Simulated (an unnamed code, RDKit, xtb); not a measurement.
**C3H8AlN: which of the isomers drawn lies lowest?**

A sample of isomers of C3H8AlN is drawn. Aim: find which of them has the lowest free energy at 298.15 K, then its properties. The sample is small against all isomers, and the most stable one of this formula need not be in it.

Plan: many cheap relaxations first (GFN2-xTB), then density-functional screening, relaxation at B3LYP/def2-SVP, vibrations (at GFN2-xTB) and a final energy. The numbers are computed, not measured.

1 further run of the same task is left out (set aside as unsound or not needed).

### 1 Candidates

Isomers were taken from a list of plausible structures; this is a sample, not all of them. That gives 4 candidates.

```csv
label,SMILES,spin
c123,C=[CH][AlH][NH]C,singlet
c749,C#C[CH2][AlH2-][NH3+],singlet
c781,[NH3+][Al@@H-]1[CH]=C[CH2]1,singlet
c928,CC#[N+][AlH2-][CH3],singlet
```

Candidates are built by distance geometry, with a force field where one applies, in up to four conformers (letters a to d).

### 2 Cheap relaxation of all starts

All 7 starts are relaxed the same way. One of them, c928a (taken from a list of plausible isomers, embedded by distance geometry and UFF), in full:

File start.xyz:

```xyz
13
c928a
C     -1.227337    -2.267802    -0.463829
C      0.115936    -1.805377    -0.259882
C      2.957156     1.054813     0.564740
Al     2.983871    -0.863487     0.163999
N      1.245294    -1.415244    -0.124824
H     -1.365519    -2.786539    -1.495898
H     -1.516150    -2.970063     0.328513
H     -1.926935    -1.403194    -0.411893
H      3.657847    -1.677560     1.315104
H      3.817095    -1.059428    -1.221979
H      2.468002     1.649988    -0.217933
H      2.401099     1.250453     1.537731
H      4.006949     1.382556     0.742664
```

Run with:

```
xtb start.xyz --gfn 2 --opt
```

The log of the run (excerpt; [...] marks lines left out):

```text
* xtb version 6.7.1
[...]
          :  # basis functions                  34          :
[...]
          :  # electrons                        28          :
[...]
          :  Hamiltonian                  GFN2-xTB          :
[...]
          :  net charge                          0          :
          :  unpaired electrons                  0          :
[...]
   *** convergence criteria satisfied after 14 iterations ***
[...]
   *** GEOMETRY OPTIMIZATION CONVERGED AFTER 30 ITERATIONS ***
[...]
   *** convergence criteria satisfied after 3 iterations ***
[...]
         ::                     SUMMARY                     ::
         :::::::::::::::::::::::::::::::::::::::::::::::::::::
         :: total energy             -14.460298420381 Eh    ::
         :: gradient norm              0.000399364940 Eh/a0 ::
         :: HOMO-LUMO gap              1.971616943730 eV    ::
         ::.................................................::
         :: SCC energy               -14.710248290898 Eh    ::
         :: -> isotropic ES            0.048472607341 Eh    ::
         :: -> anisotropic ES          0.006430509525 Eh    ::
         :: -> anisotropic XC          0.015957840535 Eh    ::
         :: -> dispersion             -0.006654597182 Eh    ::
         :: repulsion energy           0.249949870517 Eh    ::
         :: add. restraining           0.000000000000 Eh    ::
         :: total charge               0.000000000000 e     ::
         :::::::::::::::::::::::::::::::::::::::::::::::::::::
[...]
        14        2.0000           -0.3415801              -9.2949 (HOMO)
        15                         -0.2691245              -7.3233 (LUMO)
[...]
     #   Z          covCN         q      C6AA      α(0)
     1   6 C        3.754    -0.113    22.716     6.796
     2   6 C        1.900     0.148    27.528     8.474
     3   6 C        3.607    -0.213    25.376     7.279
     4  13 Al       3.362     0.282    95.318    19.895
     5   7 N        1.675    -0.101    23.825     7.209
     6   1 H        0.925     0.114     1.661     2.015
     7   1 H        0.925     0.114     1.664     2.017
     8   1 H        0.925     0.109     1.707     2.043
     9   1 H        0.876    -0.213    11.926     5.407
    10   1 H        0.876    -0.213    11.910     5.403
    11   1 H        0.924     0.033     2.541     2.493
    12   1 H        0.924     0.033     2.548     2.496
    13   1 H        0.924     0.022     2.704     2.572
[...]
     #   Z sym  total        # sym  WBO       # sym  WBO       # sym  WBO
 ---------------------------------------------------------------------------
     1   6 C    3.983 --     2 C    1.104     8 H    0.938     7 H    0.935
                             6 H    0.935
     2   6 C    3.937 --     5 N    2.714     1 C    1.104
     3   6 C    3.882 --     4 Al   1.008    13 H    0.932    11 H    0.927
                            12 H    0.927
     4  13 Al   3.469 --     3 C    1.008    10 H    0.858     9 H    0.857
                             5 N    0.476
     5   7 N    3.380 --     2 C    2.714     4 Al   0.476
     6   1 H    0.987 --     1 C    0.935
     7   1 H    0.987 --     1 C    0.935
     8   1 H    0.987 --     1 C    0.938
     9   1 H    0.954 --     4 Al   0.857
    10   1 H    0.954 --     4 Al   0.858
[...]
molecular dipole:
                 x           y           z       tot (Debye)
 q only:       -2.462      -0.926      -0.479
   full:       -2.631      -0.891      -0.486       7.167
molecular quadrupole (traceless):
[...]
          | TOTAL ENERGY              -14.460298420381 Eh   |
          | GRADIENT NORM               0.000399364940 Eh/α |
          | HOMO-LUMO GAP               1.971616943730 eV   |
           -------------------------------------------------
[...]
```

### 3 What the search left

7 of the 7 relaxations converged. 7 distinct structures remain:

```csv
label,start,SMILES after,spin,energy (kcal/mol)
c928a,drawn,CC#[N+][AlH2-][CH3],singlet,0.0
c123c,drawn,C=[CH][AlH][NH]C,singlet,7.3
c123b,drawn,C=[CH][AlH][NH]C,singlet,7.6
c123a,drawn,C=[CH][AlH][NH]C,singlet,8.9
c749a,drawn,C#C[CH2][AlH2-][NH3+],singlet,27.3
c781a,drawn,[NH3][AlH]1[CH][CH][CH2]1 ‡,singlet,29.4
c749b,drawn,C#C[CH2][AlH2-][NH3+],singlet,29.7
```

‡ marks the bonded skeleton alone, with all bonds drawn single: no Lewis structure was assigned that passes a check against the bond lengths.

### 4 Screening with a density functional

A choice of the minima (the low ones first, few conformers of a pattern, up to a cap) and the lowest that fell apart get a single point at r2SCAN-D4/def2-SVP on the tight-binding geometry, and one at HF/STO-3G for comparison. The lowest singlets are also tried as triplets at the same geometry (label ending in t). The first, c928a:

File input.yaml:

```yaml
crystal:
  periodic: [false, false, false]
  atoms:
    - symbol: C
      position_ang: [-0.992160, -2.575510, -0.624952]
    - symbol: C
      position_ang: [0.075429, -1.688307, -0.305142]
    - symbol: C
      position_ang: [3.036340, 1.271436, 0.717926]
    - symbol: Al
      position_ang: [2.885410, -0.659195, 0.235999]
    - symbol: N
      position_ang: [0.919884, -0.958117, -0.044508]
    - symbol: H
      position_ang: [-0.797505, -3.036243, -1.593373]
    - symbol: H
      position_ang: [-1.054838, -3.352214, 0.137156]
    - symbol: H
      position_ang: [-1.933250, -2.027089, -0.664659]
    - symbol: H
      position_ang: [2.998053, -1.777068, 1.332684]
    - symbol: H
      position_ang: [3.265093, -1.166509, -1.200492]
    - symbol: H
      position_ang: [2.736982, 1.942877, -0.096705]
    - symbol: H
      position_ang: [2.417872, 1.549866, 1.580710]
    - symbol: H
      position_ang: [4.059998, 1.565190, 0.981870]
basis:
  gaussian:
    orbitals: def2-SVP
scf:
  lower_state_search: "off"
hamiltonian:
  xc: r2scan
  dispersion: d4
```

Run with:

```
dft run input.yaml --threads 2 --pin off --max-ram 4350MiB --events-out events.jsonl --progress --plain --runs-dir runs
```

The log of the run (excerpt; [...] marks lines left out):

```text
Warning: RAYON_NUM_THREADS=2 ignored (pool sized by the plan → 2); use --threads N
Functional definition: r2SCAN
  name "r2SCAN"
[...]
1303 factors; their error is unknown
[...]
mean field -11318.78129765 eV, -415.9575405432 hartree, gradient 5.8e-6 eV, S^2 0.000000; 0 other end points of the search recorded, 0 dependent functions left out
reference -11318.78131088 eV, -415.9575410293 hartree; 23, 23 occupied and 91, 91 virtual orbitals, 1303 factors
Total energy: -11318.83898022 eV, -415.9596603386 hartree
Checks for a lower state left out: stability, starts, cluster_reference, orbital_swaps, neighbouring_geometries, increment
```

Run time: 2.8 s. Hardware: 2 threads of Intel Xeon at 2.70GHz, shared host; peak memory 0.14 GiB.

Relative energies in kcal/mol, each column from its lowest structure that stays in one piece:

```csv
label,SMILES,spin,GFN2-xTB,HF/STO-3G,r2SCAN-D4/def2-SVP
c123c,C=[CH][AlH][NH]C,singlet,7.3,1.3,0.0
c123b,C=[CH][AlH][NH]C,singlet,7.6,3.8,1.9
c928a,CC#[N+][AlH2-][CH3],singlet,0.0,0.0,4.3
c781a,[NH3][AlH]1[CH][CH][CH2]1 ‡,singlet,29.4,22.9,5.6
c749a,C#C[CH2][AlH2-][NH3+],singlet,27.3,33.3,20.5
c749b,C#C[CH2][AlH2-][NH3+],singlet,29.7,44.6,28.7
c123ct,C=[CH][AlH][NH]C,triplet,–,–,90.6
c928at,CC#[N+][AlH2-][CH3],triplet,–,–,129.9
```

‡ marks the bonded skeleton alone, with all bonds drawn single: no Lewis structure was assigned that passes a check against the bond lengths.

Measured from c123c, GFN2-xTB misplaces c781a by 17 kcal/mol against r2SCAN-D4/def2-SVP, so minima dropped on its energies alone could hide the lowest isomer.

### 5 Refinement at B3LYP/def2-SVP

3 candidates are relaxed at B3LYP/def2-SVP (chosen among the lowest in one piece, one conformer a pattern). The first, c123c:

File input.yaml:

```yaml
crystal:
  periodic: [false, false, false]
  atoms:
    - symbol: C
      position_ang: [-2.883044, -0.365847, -0.523586]
    - symbol: C
      position_ang: [-1.729539, 0.287513, -0.385566]
    - symbol: C
      position_ang: [2.806507, -0.966246, -0.936565]
    - symbol: Al
      position_ang: [-0.126304, -0.784556, -0.825533]
    - symbol: "N"
      position_ang: [1.565625, -0.213178, -0.769153]
    - symbol: H
      position_ang: [-3.857196, 0.064200, -0.324850]
    - symbol: H
      position_ang: [-2.890353, -1.400553, -0.849630]
    - symbol: H
      position_ang: [-1.770781, 1.325654, -0.054508]
    - symbol: H
      position_ang: [-0.391952, -2.243836, -1.248160]
    - symbol: H
      position_ang: [1.777555, 0.768416, -0.606116]
    - symbol: H
      position_ang: [3.385206, -0.604782, -1.792791]
    - symbol: H
      position_ang: [2.555482, -2.013253, -1.110157]
    - symbol: H
      position_ang: [3.438359, -0.904655, -0.044149]
basis:
  gaussian:
    orbitals: def2-SVP
hamiltonian:
  xc: {name: B3LYP}
scf:
  lower_state_search: "off"
relax:
  f_tol: 0.006
```

Run with:

```
dft run input.yaml --threads 2 --pin off --max-ram 4350MiB --events-out events.jsonl --progress --plain --runs-dir runs
```

The log of the run (excerpt; [...] marks lines left out):

```text
Warning: RAYON_NUM_THREADS=2 ignored (pool sized by the plan → 2); use --threads N
[...]
Functional definition: B3LYP
  name "B3LYP"
[...]
1263 factors; integrals over basis functions are off by at most 5.5e-4 eV
[...]
mean field -11323.46832445 eV, -416.1297856012 hartree, gradient 6.2e-6 eV, S^2 0.000000; 0 other end points of the search recorded, 0 dependent functions left out
[...]
reference -11323.46859167 eV, -416.1297954210 hartree; 23, 23 occupied and 91, 91 virtual orbitals, 1263 factors
relax step   1: F+E_penalty+E_count = -11323.46832445 eV  Δ(F+E_penalty+E_count) = +0.000e0 eV  max|allowed force component| = 1.042e0 eV/Å  Δτ_max = 0.0000 Å  (15 SCF iters, accepted)
[...]
relax step   3: F+E_penalty+E_count = -11323.53971553 eV  Δ(F+E_penalty+E_count) = -4.900e-3 eV  max|allowed force component| = 3.728e-1 eV/Å  Δτ_max = 0.1235 Å  (18 SCF iters, accepted)
[...]
Atom 4 at     1.515616    -0.260281    -0.722335 Å, force    -0.000191    -0.000196    -0.000032 eV/Å
Atom 5 at    -3.816775     0.309993    -0.309530 Å, force    -0.001280     0.000597     0.000460 eV/Å
Atom 6 at    -3.141975    -1.351822    -0.772509 Å, force    -0.000635    -0.004192    -0.001115 eV/Å
Atom 7 at    -1.578915     1.239354    -0.187016 Å, force     0.000339    -0.000025     0.000332 eV/Å
Atom 8 at    -0.278509    -2.476797    -1.217166 Å, force     0.000638     0.000654     0.000233 eV/Å
Atom 9 at     1.623506     0.720440    -0.470589 Å, force     0.000778     0.001026     0.000161 eV/Å
Atom 10 at     3.372345    -0.426201    -1.774176 Å, force     0.000263    -0.000067    -0.000136 eV/Å
Atom 11 at     2.661220    -1.954855    -1.219880 Å, force    -0.000245     0.000000     0.000055 eV/Å
Atom 12 at     3.453254    -0.876742    -0.053638 Å, force    -0.000373     0.000083    -0.000124 eV/Å
Dipole moment:     0.132878     0.211224     0.048939 e Å
Checks for a lower state left out: stability, starts, cluster_reference, orbital_swaps, neighbouring_geometries, increment
```

Wall time 32 s (2 threads of Intel Xeon at 2.70GHz, shared host); peak memory 0.23 GiB.

Energy change by step (eV): 0.0000, -0.0665, -0.0714, -0.0738, -0.0681, -0.0852, -0.0865, -0.0867, -0.0868, -0.0868.

After the run. Bond lengths: C1–C2 1.346 Å, C2–Al4 1.950 Å, C3–N5 1.453 Å, Al4–N5 1.784 Å, C1–H6 1.098 Å, C1–H7 1.098 Å, C2–H8 1.101 Å, Al4–H9 1.585 Å, N5–H10 1.018 Å, C3–H11 1.107 Å, C3–H12 1.102 Å, C3–H13 1.107 Å. Some angles: C1–C2–Al4 121.7°, C2–Al4–N5 119.9°, C3–N5–Al4 129.6°, C1–C2–H8 116.0°, Al4–C2–H8 122.3°, C2–C1–H6 122.9°, C2–C1–H7 122.1°, C2–Al4–H9 121.8°, N5–Al4–H9 118.3°, C3–N5–H10 111.5°.

### 6 The relaxed candidates

```csv
label,spin,r2SCAN-D4/def2-SVP (kcal/mol),"B3LYP/def2-SVP, relaxed (kcal/mol)",time
c123c,singlet,0.0,0.0,32 s
c928a,singlet,4.3,0.8,33 s
c781a,singlet,5.6,10.7,32 s
```

c123c: Bond lengths: C1–C2 1.346 Å, C2–Al4 1.950 Å, C3–N5 1.453 Å, Al4–N5 1.784 Å, C1–H6 1.098 Å, C1–H7 1.098 Å, C2–H8 1.101 Å, Al4–H9 1.585 Å, N5–H10 1.018 Å, C3–H11 1.107 Å, C3–H12 1.102 Å, C3–H13 1.107 Å. Some angles: C1–C2–Al4 121.7°, C2–Al4–N5 119.9°, C3–N5–Al4 129.6°, C1–C2–H8 116.0°, Al4–C2–H8 122.3°, C2–C1–H6 122.9°, C2–C1–H7 122.1°, C2–Al4–H9 121.8°, N5–Al4–H9 118.3°, C3–N5–H10 111.5°.

c928a: Bond lengths: C1–C2 1.454 Å, C3–Al4 1.984 Å, C2–N5 1.153 Å, Al4–N5 2.062 Å, C1–H6 1.101 Å, C1–H7 1.101 Å, C1–H8 1.101 Å, Al4–H9 1.603 Å, Al4–H10 1.603 Å, C3–H11 1.104 Å, C3–H12 1.104 Å, C3–H13 1.106 Å. Some angles: C1–C2–N5 179.8°, C3–Al4–N5 101.6°, C2–N5–Al4 179.4°, C2–C1–H6 109.8°, C2–C1–H7 109.8°, C2–C1–H8 109.9°, C3–Al4–H9 117.7°, C3–Al4–H10 117.8°, N5–Al4–H9 98.3°, N5–Al4–H10 98.3°.

c781a: Bond lengths: C1–C2 1.358 Å, C2–C3 1.530 Å, C1–Al4 1.959 Å, C3–Al4 2.005 Å, Al4–N5 2.090 Å, N5–H6 1.024 Å, N5–H7 1.024 Å, N5–H8 1.024 Å, Al4–H9 1.602 Å, C1–H10 1.096 Å, C2–H11 1.107 Å, C3–H12 1.105 Å, C3–H13 1.107 Å. Some angles: C1–C2–C3 114.3°, C2–C1–Al4 88.1°, C2–C3–Al4 82.0°, C1–Al4–C3 75.5°, C1–Al4–N5 104.4°, C3–Al4–N5 104.2°, C1–C2–H11 124.4°, C3–C2–H11 121.4°, C2–C1–H10 121.6°, Al4–C1–H10 150.3°.

### 7 Are they minima? Harmonic frequencies

The lowest few in one piece go on as finalists. In this search the thermal terms come from GFN2-xTB at its own nearest minimum. The first, c123c:

File start.xyz:

```xyz
13
c123c
C     -2.930548    -0.305749    -0.514220
C     -1.675493     0.176229    -0.455663
C      2.802376    -0.895902    -0.949218
Al    -0.126537    -0.948790    -0.824823
N      1.515616    -0.260281    -0.722335
H     -3.816775     0.309993    -0.309530
H     -3.141975    -1.351822    -0.772509
H     -1.578915     1.239354    -0.187016
H     -0.278509    -2.476797    -1.217166
H      1.623506     0.720440    -0.470589
H      3.372345    -0.426201    -1.774176
H      2.661220    -1.954855    -1.219880
H      3.453254    -0.876742    -0.053638
```

Run with:

```
xtb start.xyz --gfn 2 --ohess tight
```

The log of the run (excerpt; [...] marks lines left out):

```text
* xtb version 6.7.1
[...]
          :  # basis functions                  34          :
[...]
          :  # electrons                        28          :
[...]
          :  Hamiltonian                  GFN2-xTB          :
[...]
          :  net charge                          0          :
          :  unpaired electrons                  0          :
[...]
   *** convergence criteria satisfied after 13 iterations ***
[...]
   *** GEOMETRY OPTIMIZATION CONVERGED AFTER 17 ITERATIONS ***
[...]
   *** convergence criteria satisfied after 3 iterations ***
[...]
         ::                     SUMMARY                     ::
         :::::::::::::::::::::::::::::::::::::::::::::::::::::
         :: total energy             -14.448726246076 Eh    ::
         :: gradient norm              0.000112086273 Eh/a0 ::
         :: HOMO-LUMO gap              3.621746133428 eV    ::
         ::.................................................::
         :: SCC energy               -14.658422330050 Eh    ::
         :: -> isotropic ES            0.035816247526 Eh    ::
         :: -> anisotropic ES          0.007037559638 Eh    ::
         :: -> anisotropic XC          0.007064416998 Eh    ::
         :: -> dispersion             -0.006229350726 Eh    ::
         :: repulsion energy           0.209696083974 Eh    ::
         :: add. restraining           0.000000000000 Eh    ::
         :: total charge               0.000000000000 e     ::
         :::::::::::::::::::::::::::::::::::::::::::::::::::::
[...]
        14        2.0000           -0.3577640              -9.7353 (HOMO)
        15                         -0.2246673              -6.1135 (LUMO)
[...]
molecular dipole:
                 x           y           z       tot (Debye)
 q only:        0.296       0.255       0.052
   full:        0.197       0.389       0.092       1.134
molecular quadrupole (traceless):
[...]
          | TOTAL ENERGY              -14.448726246081 Eh   |
          | TOTAL ENTHALPY            -14.341219933618 Eh   |
          | TOTAL FREE ENERGY         -14.383369455808 Eh   |
          | GRADIENT NORM               0.000112056682 Eh/α |
[...]
```

### 8 Thermal terms of the finalists

As xtb prints them, at 298.15 K, with its own treatment of low modes:

```csv
label,SMILES,spin,lowest mode (cm⁻¹),zero-point (kcal/mol),G − E (kcal/mol)
c123c,C=[CH][AlH][NH]C,singlet,45,61.5,41.0
c928a,CC#[N+][AlH2-][CH3],singlet,63i,57.1,36.2
c781a,[NH3][AlH]1[CH][CH][CH2]1 ‡,singlet,85,61.3,41.6
```

‡ marks the bonded skeleton alone, with all bonds drawn single: no Lewis structure was assigned that passes a check against the bond lengths.

c928a keeps an imaginary mode, so the thermal terms were not taken at a true minimum.

### 9 Energies at the top level

Single points at CCSD(T)/def2-SVP + MP2/def2-TZVPP - MP2/def2-SVP on the refined geometries decide the order.

c123c, CCSD(T)/def2-SVP:

File input.yaml:

```yaml
crystal:
  periodic: [false, false, false]
  atoms:
    - symbol: C
      position_ang: [-2.930548, -0.305749, -0.514220]
    - symbol: C
      position_ang: [-1.675493, 0.176229, -0.455663]
    - symbol: C
      position_ang: [2.802376, -0.895902, -0.949218]
    - symbol: Al
      position_ang: [-0.126537, -0.948790, -0.824823]
    - symbol: N
      position_ang: [1.515616, -0.260281, -0.722335]
    - symbol: H
      position_ang: [-3.816775, 0.309993, -0.309530]
    - symbol: H
      position_ang: [-3.141975, -1.351822, -0.772509]
    - symbol: H
      position_ang: [-1.578915, 1.239354, -0.187016]
    - symbol: H
      position_ang: [-0.278509, -2.476797, -1.217166]
    - symbol: H
      position_ang: [1.623506, 0.720440, -0.470589]
    - symbol: H
      position_ang: [3.372345, -0.426201, -1.774176]
    - symbol: H
      position_ang: [2.661220, -1.954855, -1.219880]
    - symbol: H
      position_ang: [3.453254, -0.876742, -0.053638]
basis:
  gaussian: {orbitals: def2-SVP}
correlation: {method: ccsd_t, frozen_orbitals: {"N": 1, Al: 5, C: 1, H: 0}}
```

Run with:

```
dft run input.yaml --threads 2 --pin off --max-ram 4350MiB --events-out events.jsonl --progress --plain --runs-dir runs
```

The log of the run (excerpt; [...] marks lines left out):

```text
Warning: RAYON_NUM_THREADS=2 ignored (pool sized by the plan → 2); use --threads N
Functional definition: HF
  name "HF"
[...]
1157 factors; integrals over basis functions are off by at most 1.3e-3 eV
[...]
mean field -11277.13154789 eV, -414.4269404708 hartree, gradient 2.5e-6 eV, S^2 0.000000; 0 other end points of the search recorded, 0 dependent functions left out; unrestricted orbitals would lower it
9 core orbitals not correlated: weight in the atoms' cores, before any rotation towards them, 1.000 or more for the frozen orbitals, at most 0.000 for the correlated occupied ones
reference -11277.13154789 eV, -414.4269404708 hartree; 14, 14 occupied and 91, 91 virtual orbitals, 1157 factors
second order -17.49908790 eV of doubles, -0.00000000 eV of singles
cycle   1  -18.44807306 eV  change   -9.5e-1 eV  update   1.0e-1
[...]
cycle  10  -19.10575615 eV  change    1.8e-5 eV  update   1.9e-5
perturbative correction -0.60705842 eV, -0.0223089855 hartree
Total energy: -11296.84436247 eV, -415.1513730445 hartree
```

Wall time 9.9 s (2 threads of Intel Xeon at 2.70GHz, shared host); peak memory 0.58 GiB.

(Part 1 of 2 ends here.)
